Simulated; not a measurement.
**Th27P27, 54 atoms: time against threads**

Wanted: the time that a single point at PBE takes for Th27P27, and how the time changes with the share of the machine.

Program: an electronic-structure code (single point, PBE, plane waves PAW). Host: Intel Xeon 6975P-C (Granite Rapids), 96 cores, 190 hardware threads, 362 GiB; it was booked for these runs alone, one at a time. Each run is timed once from launch to exit, start-up included.

## 1. The job

The cell holds 54 atoms in 1335 Å³, 3×3×3 copies of a database cell.

## 2. First run

Contents of input.yaml:

```yaml
crystal:
  lattice:
    - [0.000000, 8.740500, 8.740500]
    - [8.740500, 0.000000, 8.740500]
    - [8.740500, 8.740500, 0.000000]
  atoms:
    - { symbol: Th, position: [0.000000, 0.000000, 0.000000] }
    - { symbol: P, position: [0.166667, 0.166667, 0.166667] }
    - { symbol: Th, position: [0.000000, 0.000000, 0.333333] }
    - { symbol: P, position: [0.166667, 0.166667, 0.500000] }
    - { symbol: Th, position: [0.000000, 0.000000, 0.666667] }
    - { symbol: P, position: [0.166667, 0.166667, 0.833333] }
    - { symbol: Th, position: [0.000000, 0.333333, 0.000000] }
    - { symbol: P, position: [0.166667, 0.500000, 0.166667] }
    - { symbol: Th, position: [0.000000, 0.333333, 0.333333] }
    - { symbol: P, position: [0.166667, 0.500000, 0.500000] }
    - { symbol: Th, position: [0.000000, 0.333333, 0.666667] }
    - { symbol: P, position: [0.166667, 0.500000, 0.833333] }
    - { symbol: Th, position: [0.000000, 0.666667, 0.000000] }
    - { symbol: P, position: [0.166667, 0.833333, 0.166667] }
    - { symbol: Th, position: [0.000000, 0.666667, 0.333333] }
    - { symbol: P, position: [0.166667, 0.833333, 0.500000] }
    - { symbol: Th, position: [0.000000, 0.666667, 0.666667] }
    - { symbol: P, position: [0.166667, 0.833333, 0.833333] }
    - { symbol: Th, position: [0.333333, 0.000000, 0.000000] }
    - { symbol: P, position: [0.500000, 0.166667, 0.166667] }
    - { symbol: Th, position: [0.333333, 0.000000, 0.333333] }
    - { symbol: P, position: [0.500000, 0.166667, 0.500000] }
    - { symbol: Th, position: [0.333333, 0.000000, 0.666667] }
    - { symbol: P, position: [0.500000, 0.166667, 0.833333] }
    - { symbol: Th, position: [0.333333, 0.333333, 0.000000] }
    - { symbol: P, position: [0.500000, 0.500000, 0.166667] }
    - { symbol: Th, position: [0.333333, 0.333333, 0.333333] }
    - { symbol: P, position: [0.500000, 0.500000, 0.500000] }
    - { symbol: Th, position: [0.333333, 0.333333, 0.666667] }
    - { symbol: P, position: [0.500000, 0.500000, 0.833333] }
    - { symbol: Th, position: [0.333333, 0.666667, 0.000000] }
    - { symbol: P, position: [0.500000, 0.833333, 0.166667] }
    - { symbol: Th, position: [0.333333, 0.666667, 0.333333] }
    - { symbol: P, position: [0.500000, 0.833333, 0.500000] }
    - { symbol: Th, position: [0.333333, 0.666667, 0.666667] }
    - { symbol: P, position: [0.500000, 0.833333, 0.833333] }
    - { symbol: Th, position: [0.666667, 0.000000, 0.000000] }
    - { symbol: P, position: [0.833333, 0.166667, 0.166667] }
    - { symbol: Th, position: [0.666667, 0.000000, 0.333333] }
    - { symbol: P, position: [0.833333, 0.166667, 0.500000] }
    - { symbol: Th, position: [0.666667, 0.000000, 0.666667] }
    - { symbol: P, position: [0.833333, 0.166667, 0.833333] }
    - { symbol: Th, position: [0.666667, 0.333333, 0.000000] }
    - { symbol: P, position: [0.833333, 0.500000, 0.166667] }
    - { symbol: Th, position: [0.666667, 0.333333, 0.333333] }
    - { symbol: P, position: [0.833333, 0.500000, 0.500000] }
    - { symbol: Th, position: [0.666667, 0.333333, 0.666667] }
    - { symbol: P, position: [0.833333, 0.500000, 0.833333] }
    - { symbol: Th, position: [0.666667, 0.666667, 0.000000] }
    - { symbol: P, position: [0.833333, 0.833333, 0.166667] }
    - { symbol: Th, position: [0.666667, 0.666667, 0.333333] }
    - { symbol: P, position: [0.833333, 0.833333, 0.500000] }
    - { symbol: Th, position: [0.666667, 0.666667, 0.666667] }
    - { symbol: P, position: [0.833333, 0.833333, 0.833333] }
  symmetry: { detect: false }
kpoints:
  mp_grid: { grid: [2, 2, 2] }
hamiltonian:
  xc: pbe
magnetization: { noncollinear: true, spin_orbit: true }
scf:
  occupations: { method: fermi_dirac, width: 0.1 }
output: { eigenvalues: true }
```

On the command line:

```bash
$ dft run input.yaml --backend cpu --events-out ev --progress --plain --runs-dir out
```

Log:

```text
Engine: dft, x86_64-unknown-linux-gnu
Pseudopotentials: kind: paw_fr
Pseudopotential: Th, paw_fr, valence charge 12, recommended cutoff 420 eV (normal), Th.paw#standard-fr
Pseudopotential: P, paw_fr, valence charge 5, recommended cutoff 420 eV (normal), P.paw#standard-fr
Functional definition: PBE
  exchange = pbe_x(kappa = kappa, mu = beta*pi^2/3)
  correlation = pbe_c(beta = beta)
non-collinear run that drives no moment, with spin-orbit: no starting moment large enough to seed its density (crystal.atoms[].spin), no starting occupations that ask for one, no magnetisation constraint and no magnetic field, so the semilocal B_xc is pinned t
Crystal: 54 atoms, lattice volume = 1335.484 Å³
Basis set: ecut = 420 eV, 26229 PW (Γ)
Bands: 568, of which v1, the nominal top of the filled ones, is band 459 counted from 1 (458 counted from 0)
Symmetry: 1 space group operations
k-points: 8
Projection manifold: j_resolved (fully-relativistic pseudo-atomic orbitals)
Non-local potential: Th, projectors of the file, l = 0: 3, l = 1: 4, l = 2: 4, l = 3: 6
Non-local potential: P, projectors of the file, l = 0: 2, l = 1: 4, l = 2: 4
PAW form: soft (Blöchl's): semilocal exchange-correlation on the pseudo side does not see the compensation charge
PAW one-centre angular grid: Th, 590 points (default); XC on 64 Gauss nodes
PAW one-centre angular grid: P, 110 points (default); XC on 64 Gauss nodes
Initial density: superposition of atomic densities (chi_scale 0.1, normalization cell, long waves kept (reshape's long-wave potential 0.00 eV rms))
Initial wavefunctions: pseudopotential atomic-orbital guess
Functional: x = pbe(κ = 0.804, μ = 0.2195149727645171), c = pbe(β = 0.06672455060314922)
SCF iter   1: F=—  HF=-379779.883224 eV  |F-HF|=—  |Δ(HF+E_count)|=         —  Δρ=2.64e-2  dr2=1.50e1  dr2_m=4.25e-15 (ungated)  ethr=3.10e-3  |M|=3.08e-8 ∫|m|=1.23e-6 μB  |m|>n=0.0e0 m-floor=0.0e0 τ_xc=0.0e0  β_m=0.30  ⟨swp⟩=7.4  Hψ=14996  notcnv=0
preconditioner: auto → Kerker (q_TF=auto, 2.283 Å⁻¹)  [metal: Δε(μ)=0.180 eV  Ē_g=9.196 eV  σ=0.100 eV  W_gap=0.39  n_scr=282 (ndim 8)  ℏωp=19.0 eV  f_vac=0.000  D(μ)=19.09/eV (n_scr^D=112)]
spin=Noncollinear: Kerker preconditioning applied to the charge; magnetization (m_x, m_y, m_z) channels mix plain (no charge-response kernel on spin).
SCF iter   2: F=—  HF=-379778.013013 eV  |F-HF|=—  |Δ(HF+E_count)|=    1.87e0  Δρ=1.94e-2  dr2=7.42e0  dr2_m=5.21e-15 (ungated)  ethr=3.10e-3  |M|=3.76e-8 ∫|m|=1.29e-6 μB  |m|>n=0.0e0 m-floor=0.0e0 τ_xc=0.0e0  β_m=0.65  ⟨swp⟩=2.4  Hψ=2898  notcnv=0
SCF iter   3: F=—  HF=-379776.487205 eV  |F-HF|=—  |Δ(HF+E_count)|=    1.53e0  Δρ=3.78e-3  dr2=1.51e-1  dr2_m=3.18e-14 (ungated)  ethr=1.62e-3  |M|=2.67e-8 ∫|m|=1.33e-6 μB  |m|>n=0.0e0 m-floor=0.0e0 τ_xc=0.0e0  β_m=0.82  ⟨swp⟩=4.0  Hψ=4206  notcnv=0
SCF iter   4: F=—  HF=-379776.516711 eV  |F-HF|=—  |Δ(HF+E_count)|=   2.95e-2  Δρ=5.57e-4  dr2=4.70e-3  dr2_m=2.07e-14 (ungated)  ethr=3.29e-5  |M|=2.06e-8 ∫|m|=1.32e-6 μB  |m|>n=0.0e0 m-floor=0.0e0 τ_xc=0.0e0  β_m=0.91  ⟨swp⟩=4.5  Hψ=4418  notcnv=0
SCF iter   5: F=—  HF=-379776.517339 eV  |F-HF|=—  |Δ(HF+E_count)|=   6.28e-4  Δρ=1.44e-4  dr2=3.54e-4  dr2_m=1.13e-14 (ungated)  ethr=1.02e-6  |M|=2.52e-8 ∫|m|=1.32e-6 μB  |m|>n=0.0e0 m-floor=0.0e0 τ_xc=0.0e0  β_m=0.96  ⟨swp⟩=2.2  Hψ=3494  notcnv=0
SCF iter   6: F=—  HF=-379776.517377 eV  |F-HF|=—  |Δ(HF+E_count)|=   3.81e-5  Δρ=3.71e-5  dr2=1.84e-5  dr2_m=1.39e-14 (ungated)  ethr=7.72e-8  |M|=4.10e-8 ∫|m|=1.31e-6 μB  |m|>n=0.0e0 m-floor=0.0e0 τ_xc=0.0e0  β_m=0.98  ⟨swp⟩=3.1  Hψ=4193  notcnv=0
SCF iter   7: F=—  HF=-379776.518565 eV  |F-HF|=—  |Δ(HF+E_count)|=   1.19e-3  Δρ=5.55e-6  dr2=6.49e-7  dr2_m=1.44e-14 (ungated)  ethr=4.00e-9  |M|=8.46e-9 ∫|m|=1.31e-6 μB  |m|>n=0.0e0 m-floor=0.0e0 τ_xc=0.0e0  β_m=0.98  ⟨swp⟩=2.6  Hψ=4256  notcnv=0
SCF iter   8: F=-379776.518565 eV  HF=-379776.518565 eV  |F-HF|=7.57e-10  |Δ(HF+E_count)|=   5.06e-9  Δρ=9.61e-7  dr2=1.25e-8  dr2_m=4.61e-15 (ungated)  ethr=2.18e-11  |M|=1.06e-16 ∫|m|=5.18e-15 μB  |m|>n=0.0e0 m-floor=0.0e0 τ_xc=0.0e0  ⟨swp⟩=17.5  Hψ=9105  no
SCF 1 converged in 8 iterations: F = -379776.518565 eV  dr2 = 1.25e-8
SCF converged after 8 iterations
Magnetization: |M| = 0.0000 μB,  M = (-0.0000, -0.0000, -0.0000) μB
Absolute magnetization: 0.0000 μB (∫|m|, with the PAW one-centre terms)
  site 0: m = (+0.0000, +0.0000, +0.0000) μB, |m| = 0.0000 μB  (R = 1.20 Å)
  site 1: m = (+0.0000, +0.0000, -0.0000) μB, |m| = 0.0000 μB  (R = 1.20 Å)
  site 2: m = (-0.0000, -0.0000, -0.0000) μB, |m| = 0.0000 μB  (R = 1.20 Å)
  site 3: m = (-0.0000, -0.0000, +0.0000) μB, |m| = 0.0000 μB  (R = 1.20 Å)
  site 4: m = (-0.0000, -0.0000, -0.0000) μB, |m| = 0.0000 μB  (R = 1.20 Å)
  site 5: m = (-0.0000, +0.0000, -0.0000) μB, |m| = 0.0000 μB  (R = 1.20 Å)
  site 6: m = (+0.0000, -0.0000, +0.0000) μB, |m| = 0.0000 μB  (R = 1.20 Å)
  site 7: m = (+0.0000, +0.0000, -0.0000) μB, |m| = 0.0000 μB  (R = 1.20 Å)
  site 8: m = (-0.0000, -0.0000, +0.0000) μB, |m| = 0.0000 μB  (R = 1.20 Å)
  site 9: m = (-0.0000, -0.0000, +0.0000) μB, |m| = 0.0000 μB  (R = 1.20 Å)
  site 10: m = (-0.0000, +0.0000, -0.0000) μB, |m| = 0.0000 μB  (R = 1.20 Å)
  site 11: m = (+0.0000, -0.0000, -0.0000) μB, |m| = 0.0000 μB  (R = 1.20 Å)
  site 12: m = (-0.0000, +0.0000, +0.0000) μB, |m| = 0.0000 μB  (R = 1.20 Å)
  site 13: m = (+0.0000, -0.0000, -0.0000) μB, |m| = 0.0000 μB  (R = 1.20 Å)
  site 14: m = (-0.0000, +0.0000, -0.0000) μB, |m| = 0.0000 μB  (R = 1.20 Å)
  site 15: m = (-0.0000, +0.0000, -0.0000) μB, |m| = 0.0000 μB  (R = 1.20 Å)
  site 16: m = (+0.0000, -0.0000, -0.0000) μB, |m| = 0.0000 μB  (R = 1.20 Å)
  site 17: m = (-0.0000, -0.0000, +0.0000) μB, |m| = 0.0000 μB  (R = 1.20 Å)
  site 18: m = (-0.0000, -0.0000, -0.0000) μB, |m| = 0.0000 μB  (R = 1.20 Å)
  site 19: m = (+0.0000, -0.0000, +0.0000) μB, |m| = 0.0000 μB  (R = 1.20 Å)
  site 20: m = (-0.0000, +0.0000, +0.0000) μB, |m| = 0.0000 μB  (R = 1.20 Å)
  site 21: m = (+0.0000, -0.0000, +0.0000) μB, |m| = 0.0000 μB  (R = 1.20 Å)
  site 22: m = (+0.0000, -0.0000, -0.0000) μB, |m| = 0.0000 μB  (R = 1.20 Å)
  site 23: m = (+0.0000, +0.0000, -0.0000) μB, |m| = 0.0000 μB  (R = 1.20 Å)
  site 24: m = (-0.0000, -0.0000, +0.0000) μB, |m| = 0.0000 μB  (R = 1.20 Å)
  site 25: m = (-0.0000, +0.0000, +0.0000) μB, |m| = 0.0000 μB  (R = 1.20 Å)
  site 26: m = (+0.0000, -0.0000, +0.0000) μB, |m| = 0.0000 μB  (R = 1.20 Å)
  site 27: m = (+0.0000, +0.0000, -0.0000) μB, |m| = 0.0000 μB  (R = 1.20 Å)
  site 28: m = (+0.0000, -0.0000, +0.0000) μB, |m| = 0.0000 μB  (R = 1.20 Å)
  site 29: m = (+0.0000, -0.0000, -0.0000) μB, |m| = 0.0000 μB  (R = 1.20 Å)
  site 30: m = (+0.0000, -0.0000, -0.0000) μB, |m| = 0.0000 μB  (R = 1.20 Å)
  site 31: m = (-0.0000, +0.0000, -0.0000) μB, |m| = 0.0000 μB  (R = 1.20 Å)
  site 32: m = (+0.0000, -0.0000, +0.0000) μB, |m| = 0.0000 μB  (R = 1.20 Å)
  site 33: m = (+0.0000, +0.0000, +0.0000) μB, |m| = 0.0000 μB  (R = 1.20 Å)
  site 34: m = (+0.0000, -0.0000, -0.0000) μB, |m| = 0.0000 μB  (R = 1.20 Å)
  site 35: m = (-0.0000, +0.0000, -0.0000) μB, |m| = 0.0000 μB  (R = 1.20 Å)
  site 36: m = (+0.0000, -0.0000, +0.0000) μB, |m| = 0.0000 μB  (R = 1.20 Å)
  site 37: m = (-0.0000, -0.0000, +0.0000) μB, |m| = 0.0000 μB  (R = 1.20 Å)
  site 38: m = (-0.0000, -0.0000, -0.0000) μB, |m| = 0.0000 μB  (R = 1.20 Å)
  site 39: m = (-0.0000, -0.0000, -0.0000) μB, |m| = 0.0000 μB  (R = 1.20 Å)
  site 40: m = (-0.0000, +0.0000, -0.0000) μB, |m| = 0.0000 μB  (R = 1.20 Å)
  site 41: m = (+0.0000, -0.0000, -0.0000) μB, |m| = 0.0000 μB  (R = 1.20 Å)
  site 42: m = (-0.0000, +0.0000, -0.0000) μB, |m| = 0.0000 μB  (R = 1.20 Å)
  site 43: m = (-0.0000, -0.0000, +0.0000) μB, |m| = 0.0000 μB  (R = 1.20 Å)
  site 44: m = (+0.0000, -0.0000, -0.0000) μB, |m| = 0.0000 μB  (R = 1.20 Å)
  site 45: m = (+0.0000, -0.0000, -0.0000) μB, |m| = 0.0000 μB  (R = 1.20 Å)
  site 46: m = (+0.0000, -0.0000, +0.0000) μB, |m| = 0.0000 μB  (R = 1.20 Å)
  site 47: m = (+0.0000, +0.0000, -0.0000) μB, |m| = 0.0000 μB  (R = 1.20 Å)
  site 48: m = (+0.0000, +0.0000, -0.0000) μB, |m| = 0.0000 μB  (R = 1.20 Å)
  site 49: m = (+0.0000, -0.0000, -0.0000) μB, |m| = 0.0000 μB  (R = 1.20 Å)
  site 50: m = (-0.0000, -0.0000, -0.0000) μB, |m| = 0.0000 μB  (R = 1.20 Å)
  site 51: m = (-0.0000, +0.0000, -0.0000) μB, |m| = 0.0000 μB  (R = 1.20 Å)
  site 52: m = (+0.0000, -0.0000, -0.0000) μB, |m| = 0.0000 μB  (R = 1.20 Å)
  site 53: m = (-0.0000, +0.0000, -0.0000) μB, |m| = 0.0000 μB  (R = 1.20 Å)
Free energy (F): -379776.518565 eV
Harris-Foulkes:  -379776.518565 eV  (|F-HF|=7.57e-10)
Internal energy: -379775.710497 eV  (E = F + TS)
E sigma→0 (E₀):  -379776.114531 eV
Entropy (-TS):   -0.808068 eV (-14.964 meV/atom)
Fermi energy:    13.259402 eV
--- Per-component energies (eV) ---
  E_band       = -51.506601
  E_kinetic    = 8080.712622
  E_local      = -10687.687625  (includes V_loc(G=0)·N_el)
  E_nonlocal   = 5122.214576
  E_hartree    = 2689.987035
  E_xc         = -12226.871262
  E_vxc        = -6485.453069  (∫ρ·V_xc dr)
  E_paw        = -342541.919171  (= ΣΔE_a)
  E_vpaw       = -1461.263990  (= ΣTr[D̂ρ^β])
  E_aug_tail   = 0.000074  (compensation charges beyond the density's cutoff)
  E_ewald      = -30212.146746
  E_smearing   = -0.808068  (= −TS)
  E_closure    = -0.000000  (closes the sum)
  Σ components = -379776.518565   (vs F -379776.518565, Δ=0.00e0)
--- Band table (eV; the first three rows and the last of 8) ---
  k-point 0: bands = ["-26.1378", "-26.1378", "-26.1051", "-26.1051", "-26.1051", "-26.1051", "-26.1051", "-26.1051", "-26.1051", "-26.1051", "-26.1051", "-26.1051", "-26.1051", "-26.1051", "-26.1051", "-26.1051", "-26.1051", "-26.1051", "-26.0946", "-26.0946"
  k-point 1: bands = ["-26.1269", "-26.1269", "-26.1269", "-26.1269", "-26.1053", "-26.1053", "-26.1053", "-26.1053", "-26.1053", "-26.1053", "-26.1053", "-26.1053", "-26.1053", "-26.1053", "-26.1053", "-26.1053", "-26.0943", "-26.0943", "-26.0943", "-26.0943"
  k-point 2: bands = ["-26.1269", "-26.1269", "-26.1269", "-26.1269", "-26.1053", "-26.1053", "-26.1053", "-26.1053", "-26.1053", "-26.1053", "-26.1053", "-26.1053", "-26.1053", "-26.1053", "-26.1052", "-26.1052", "-26.0943", "-26.0943", "-26.0943", "-26.0943"
  k-point 7: bands = ["-26.1269", "-26.1269", "-26.1269", "-26.1269", "-26.1053", "-26.1053", "-26.1053", "-26.1053", "-26.1053", "-26.1053", "-26.1053", "-26.1053", "-26.1053", "-26.1053", "-26.1053", "-26.1053", "-26.0943", "-26.0943", "-26.0943", "-26.0943"
```

Wall time 41 s, CPU time 54 min, peak memory 74 GiB, 8 SCF iterations in all (96 threads).

Size of the job: 8 k-points, 26229 plane waves, 568 bands, 459 valence electrons, 1 symmetry operation.

Where the time went (the program's own counters):

```
            phase  seconds  share of the wall time
             diag       31                    76 %
complement_search      6.6                    16 %
          density        2                     5 %
        potential     0.18                     0 %
           mixing     0.15                     0 %
```

(Part 1 of 2 ends here.)
